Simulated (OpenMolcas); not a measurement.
# Nd³⁺ among point charges: CASSCF levels and susceptibility

How does a field of 8 point charges split the states of Nd³⁺, and what χT follows?

The numbers are computed with OpenMolcas 26.06 (state-averaged CASSCF, spin-orbit coupling by RASSI with atomic mean-field integrals), except any that are marked as measured or tabulated.

## (1) The system

```
Species                           : Nd³⁺ (neodymium, Z = 60, 57 electrons)
Basis                             : ANO-RCC-VDZP [7s6p4d2f1g], 68 functions
Scalar Hamiltonian                : DKH2, point nucleus
Inactive shells                   : 1s 2s 2p 3s 3p 3d 4s 4p 4d 5s 5p
Active space                      : 3 electrons in 7 orbitals (4f)
Some configurations of this space : 4f³
Orbitals                          : optimised for the highest spin of each parity, averaged over all roots
```

Outer shells as boxes (Hund's rule):

4f3
```
4f [↑ ][↑ ][↑ ][  ][  ][  ][  ]
```

The ion sits among 8 point charges of -2 e arranged as a cube (Oh), 2.53 Å from the ion.

The work runs as a chain of OpenMolcas steps in one folder; each step below is one input file. Labels, J, g values, rates, χT and fits are worked out afterwards by a script from the matrices that RASSI stores. The input lists half of the charges; inversion (Group=XYZ) makes the rest.

## (2) One- and two-electron integrals

a.inp

```
&GATEWAY
Coord
1

Nd 0.0 0.0 0.0
Basis=ANO-RCC-VDZP
Group=XYZ
NoMove
AngMom=0.0 0.0 0.0
AMFI
XField
4 Angstrom 0
1.460696 1.460696 1.460696 -2.000000
1.460696 1.460696 -1.460696 -2.000000
1.460696 -1.460696 1.460696 -2.000000
1.460696 -1.460696 -1.460696 -2.000000
&SEWARD
```

Run with:

```sh
$ OMP_NUM_THREADS=1 MOLCAS_MEM=2252 MOLCAS_PROJECT=a pymolcas a.inp > a.log
```

The log of the run:

```text
Basis set label: ND.ANO-RCC...7S6P4D2F1G.

      Electronic valence basis set:
      ------------------
      Associated Effective Charge  60.000000 au
      Associated Actual Charge     60.000000 au
      Nuclear Model: Point charge

      Shell  nPrim  nBasis  Cartesian Spherical Contaminant
         s      25       7        X
         p      22       6        X
         d      15       4                 X
         f      11       2                 X
         g       4       1                 X
                  Relativistic Douglas-Kroll-Hess integrals:
                    - DKH order of Hamiltonian: 2
                    - DKH order of Properties : 0
                  Atomic mean-field integrals
```

## (3) Reference wave functions, quartets of odd parity, 35 roots

a.inp

```
&RASSCF
FileOrb=start.orb
Symmetry=2
Spin=4
nActEl=3 0 0
Inactive=15 12
Ras2=0 7
CIRoot=35 35 1
SDav=35
CIMx=300
Iter=120 100
PrWF=0.3
OrbListing=Nothing
MaxOrb=0
>>> COPY $Project.JobIph JOB001
```

Run with:

```sh
$ OMP_NUM_THREADS=1 MOLCAS_MEM=2252 MOLCAS_PROJECT=a pymolcas a.inp > a.log
```

start.orb holds the contracted functions of the basis, ordered by shell, or the orbitals of the step before.

The log of the run, cut to the lines that bear on the results:

```text
[...]
      Number of active orbitals                  7
[...]
      Spin quantum number                      1.5
[...]
      Active orbitals                            0   7
[...]
      Number of CSFs                            35
      Number of root(s) required                35
[...]
      Convergence after  9 iterations
[...]
      Natural orbitals and occupation numbers for root  1
      sym 2:   0.501080   0.197747   0.433005   0.501080   0.501080   0.433005   0.433005
      Natural orbitals and occupation numbers for root  2
      sym 2:   0.756386   0.196659   0.374155   0.563356   0.468410   0.501947   0.139086
      Natural orbitals and occupation numbers for root  3
      sym 2:   0.139993   0.196493   0.375970   0.561654   0.469422   0.756451   0.500017
::    RASSCF root number  1 Total energy:  -9624.78070487
::    RASSCF root number  2 Total energy:  -9624.78053494
::    RASSCF root number  3 Total energy:  -9624.78053494
[...]
::    RASSCF root number 27 Total energy:  -9624.67604438
::    RASSCF root number 28 Total energy:  -9624.67399549
::    RASSCF root number 29 Total energy:  -9624.67399549
::    RASSCF root number 30 Total energy:  -9624.67399549
```

## (4) CASSCF: doublets of odd parity, 112 roots

a.inp

```
&RASSCF
FileOrb=start.orb
Symmetry=2
Spin=2
nActEl=3 0 0
Inactive=15 12
Ras2=0 7
CIRoot=112 112 1
SDav=112
CIMx=300
Iter=120 100
PrWF=0.3
OrbListing=Nothing
MaxOrb=0
CIOnly
>>> COPY $Project.JobIph JOB002
```

Run with:

```sh
$ OMP_NUM_THREADS=1 MOLCAS_MEM=2252 MOLCAS_PROJECT=a pymolcas a.inp > a.log
```

The log of the run, cut to the lines that bear on the results:

```text
[...]
      Number of active orbitals                  7
[...]
      Spin quantum number                      0.5
[...]
      Active orbitals                            0   7
[...]
      Number of CSFs                           112
      Number of root(s) required               112
[...]
      Natural orbitals and occupation numbers for root  1
      sym 2:   0.455348   0.377942   0.476565   0.413861   0.430977   0.432013   0.413294
      Natural orbitals and occupation numbers for root  2
      sym 2:   0.412873   0.377757   0.415761   0.475601   0.428230   0.456496   0.433281
      Natural orbitals and occupation numbers for root  3
      sym 2:   0.456563   0.377768   0.431723   0.429751   0.475720   0.414765   0.413710
::    RASSCF root number  1 Total energy:  -9624.71499001
::    RASSCF root number  2 Total energy:  -9624.71499001
::    RASSCF root number  3 Total energy:  -9624.71499001
[...]
::    RASSCF root number 27 Total energy:  -9624.68151956
::    RASSCF root number 28 Total energy:  -9624.68151956
::    RASSCF root number 29 Total energy:  -9624.68141020
::    RASSCF root number 30 Total energy:  -9624.68051243
```

CIOnly: the orbitals of an earlier block are kept, and only the CI is solved.

## (5) RASSI: spin-orbit coupling between the states

a.inp

```
&RASSI
NrOfJobIphs=2 35 89
1 2 3 4 5 6 7 8 9 10 11 12 13 14 15 16 17 18 19 20 21 22 23 24 25 26 27
28 29 30 31 32 33 34 35
1 2 3 4 5 6 7 8 9 10 11 12 13 14 15 16 17 18 19 20 21 22 23 24 25 26 27
28 29 30 31 32 33 34 35 36 37 38 39 40 41 42 43 44 45 46 47 48 49 50 51
52 53 54 55 56 57 58 59 60 61 62 63 64 65 66 67 68 69 70 71 72 73 74 75
76 77 78 79 80 81 82 83 84 85 86 87 88 89
IphNames
JOB001
JOB002
EJob
SpinOrbit
DIPRint=1.0
SOCoupling=1000.0
Subsets=2
Property=9
'ANGMOM' 1 'ANGMOM' 2 'ANGMOM' 3 'MLTPL  1' 1 'MLTPL  1' 2 'MLTPL  1' 3
'AMFI' 1 'AMFI' 2 'AMFI' 3
SOProperty=3
'ANGMOM' 1 'ANGMOM' 2 'ANGMOM' 3
```

The log of the run, cut to the lines that bear on the results:

```text
SPIN-FREE ENERGIES:
  (Shifted by EMIN (a.u.) =      -9624.7807048750)
 SF State       Relative EMIN(au)   Rel lowest level(eV)    D:o, cm**(-1)      L_eff
     1             0.0000000000        0.0000000000              0.0000         6.0
     2             0.0001699309        0.0046240542             37.2955         6.0
     3             0.0001699309        0.0046240542             37.2955         6.0
     4             0.0001699309        0.0046240542             37.2955         6.0
     5             0.0003059239        0.0083246124             67.1425         6.0
     6             0.0003059239        0.0083246124             67.1425         6.0
     7             0.0003059239        0.0083246124             67.1425         6.0
     8             0.0003811576        0.0103718259             83.6544         6.0
     9             0.0013740777        0.0373905597            301.5752         6.0
    10             0.0013740777        0.0373905597            301.5752         6.0
[...]
Eigenvalues of complex Hamiltonian:
   -----------------------------------
  (Shifted by EMIN (a.u.) =      -9624.7807048750)
 SO State       Relative EMIN(au)   Rel lowest level(eV)    D:o, cm**(-1)     J-value
     1            -0.0166996681        0.0000000000              0.0000         3.8
     2            -0.0166996681        0.0000000000              0.0000         3.7
     3            -0.0166996681        0.0000000000              0.0000         3.5
     4            -0.0166996681        0.0000000000              0.0000         3.4
     5            -0.0162871263        0.0112258329             90.5424         4.0
     6            -0.0162871263        0.0112258329             90.5424         3.1
     7            -0.0162871263        0.0112258329             90.5424         4.0
     8            -0.0162871263        0.0112258329             90.5424         3.2
     9            -0.0156011621        0.0298918699            241.0942         3.6
    10            -0.0156011621        0.0298918699            241.0942         3.6
    11            -0.0075935567        0.2477899141           1998.5604         4.4
[...]
```

These steps took 27 s in all on 1 thread of Arm Neoverse V2, shared host.

Spin-free states, with their symmetry labels:

| state | degeneracy | E (cm-1) | free-ion L (%) |
| --- | --- | --- | --- |
| 4A1 | 1 | 0 | I (100) |
| 4T1 | 3 | 37 | I (100) |
| 4T2 | 3 | 67 | I (100) |
| 4A2 | 1 | 84 | I (100) |
| 4T2 | 3 | 302 | I (100) |
| 4E | 2 | 306 | I (100) |
| 2T1 | 3 | 14423 | H (100) |
| 2E | 2 | 14449 | H (100) |
| 4A2 | 1 | 14516 | F (100) |
| 2T2 | 3 | 14552 | H (100) |
| 2T1 | 3 | 14604 | H (100) |
| 4A1 | 1 | 14737 | S (100) |
| 4T2 | 3 | 14737 | F (100) |
| 4T1 | 3 | 14820 | F (100) |
| 2T2 | 3 | 19195 | G (98) |
| 2E | 2 | 19240 | G (98) |
| 2T1 | 3 | 19269 | G (99) |
| 2A1 | 1 | 19302 | G (100) |
| 2T1 | 3 | 21684 | K (99) |
| 2E | 2 | 21750 | K (98) |
| 2T2 | 3 | 21769 | K (99) |
| 2A2 | 1 | 21793 | K (100) |
| 2T1 | 3 | 21990 | K (100) |
| 2T2 | 3 | 22000 | K (99) |

With spin-orbit coupling:

| E (cm-1) | Degeneracy | Label | 2S+1 | J | abs mJ (%) | g |
| --- | --- | --- | --- | --- | --- | --- |
| 0.0 | 4 | Γ8 | 4 | 4.50 | 5/2 (45) |  |
| 90.5 | 4 | Γ8 | 4 | 4.50 | 3/2 (45) |  |
| 241.1 | 2 | Γ6 | 4 | 4.50 | 1/2 (58) | 2.68 2.68 2.68 |
| 1999 | 2 | Γ6 | 4 | 5.50 | 7/2 (73) | 3.50 3.50 3.50 |
| 2025 | 4 | Γ8 | 4 | 5.50 | 9/2 (38) |  |
| 2089 | 2 | Γ7 | 4 | 5.50 | 3/2 (46) | 3.51 3.51 3.51 |
| 2156 | 4 | Γ8 | 4 | 5.50 | 1/2 (42) |  |
| 4139 | 2 | Γ6 | 4 | 6.50 | 9/2 (69) | 5.49 5.49 5.49 |
| 4164 | 4 | Γ8 | 4 | 6.50 | 7/2 (38) |  |
| 4196 | 2 | Γ7 | 4 | 6.50 | 5/2 (63) | 1.51 1.51 1.51 |
| 4291 | 2 | Γ7 | 4 | 6.50 | 3/2 (59) | 0.82 0.82 0.82 |
| 4316 | 4 | Γ8 | 4 | 6.50 | 1/2 (43) |  |
| 6376 | 4 | Γ8 | 4 | 7.50 | 9/2 (40) |  |
| 6404 | 4 | Γ8 | 4 | 7.50 | 7/2 (38) |  |
| 6568 | 2 | Γ7 | 4 | 7.50 | 13/2 (40) | 6.82 6.82 6.82 |
| 6598 | 4 | Γ8 | 4 | 7.50 | 3/2 (31) |  |
| 6619 | 2 | Γ6 | 4 | 7.50 | 1/2 (52) | 5.99 5.99 5.99 |
| 15848 | 4 | Γ8 | 2 | 4.38 | 7/2 (45) |  |
| 15919 | 4 | Γ8 | 4 | 2.89 | 1/2 (40) |  |
| 15930 | 2 | Γ6 | 2 | 4.50 | 1/2 (58) | 3.51 3.51 3.51 |
| 15971 | 4 | Γ8 | 2 | 3.83 | 3/2 (42) |  |
| 17032 | 4 | Γ8 | 4 | 2.51 | 1/2 (50) |  |
| 17097 | 2 | Γ7 | 4 | 2.50 | 3/2 (83) | 1.62 1.62 1.62 |
| 17942 | 4 | Γ8 | 4 | 1.52 | 1/2 (50) |  |

The table of states holds 24 of 52 computed; the rest, higher up, is left out. Principal g values are given for doublets only; a zero marks a field direction without first-order Zeeman splitting.

Powder χT (cm³ K/mol): 1.07 at 2 K, 1.09 at 5 K, 1.14 at 10 K, 1.23 at 20 K, 1.42 at 50 K, 1.55 at 100 K, 1.61 at 150 K, 1.64 at 200 K, 1.66 at 250 K, 1.68 at 300 K.

Stevens parameters of the J = 9/2 multiplet, 241 cm⁻¹ wide (cm⁻¹): B40 = 4.212e-02, B44 = 2.104e-01, B60 = -3.496e-04, B64 = 7.341e-03.

Orbitals of the lowest block (energies include the constant potential of the surroundings):

| shell | space | energy (hartree) | mean occupation | ⟨r²⟩ (bohr²) |
| --- | --- | --- | --- | --- |
| 1s | inactive | -1605.0875 | 2.000 | 0.000726 |
| 2s | inactive | -262.0509 | 2.000 | 0.0119 |
| 2p | inactive | -234.2150 | 6.000 | 0.00957 |
| 3s | inactive | -56.9382 | 2.000 | 0.0804 |
| 3p | inactive | -47.9139 | 6.000 | 0.0804 |
| 3d | inactive | -35.1972 | 10.000 | 0.0684 |
| 4s | inactive | -10.3397 | 2.000 | 0.415 |
| 4p | inactive | -7.2647 | 6.000 | 0.467 |
| 4d | inactive | -2.7249 | 10.000 | 0.576 |
| 4f | RAS2 |  | 3.000 | 1.11 |
| 5s | inactive | 0.4866 | 2.000 | 2.44 |
| 5p | inactive | 1.3592 | 6.000 | 3.15 |

## (6) What came out

| quantity | value |
| --- | --- |
| method | CASSCF |
| spin-free ground state | 4A1, 1-fold in its orbital part |
| first state of the same spin within the active space | 4T1 at 37.3 cm⁻¹ |
| lowest level | 4-fold Γ8 |
| next level | 90.5 cm⁻¹ |
| χT at 300 K | 1.68 cm³ K/mol |
| effective moment at 300 K | 3.66 μB |

**Reading.** The spin-free ground state (4A1) comes to 100 % from free-ion I terms and keeps the highest spin of the shell. The doublets rest on orbitals optimised for another spin in at least one step, which raises them against the optimised states. Not all states of the active space went into the spin-orbit step. High states of lower spin are left out of the spin-orbit mixing, and CASSCF puts spin-flip levels too high. Point charges carry no covalency, so the field is a model and not that of real ligands.
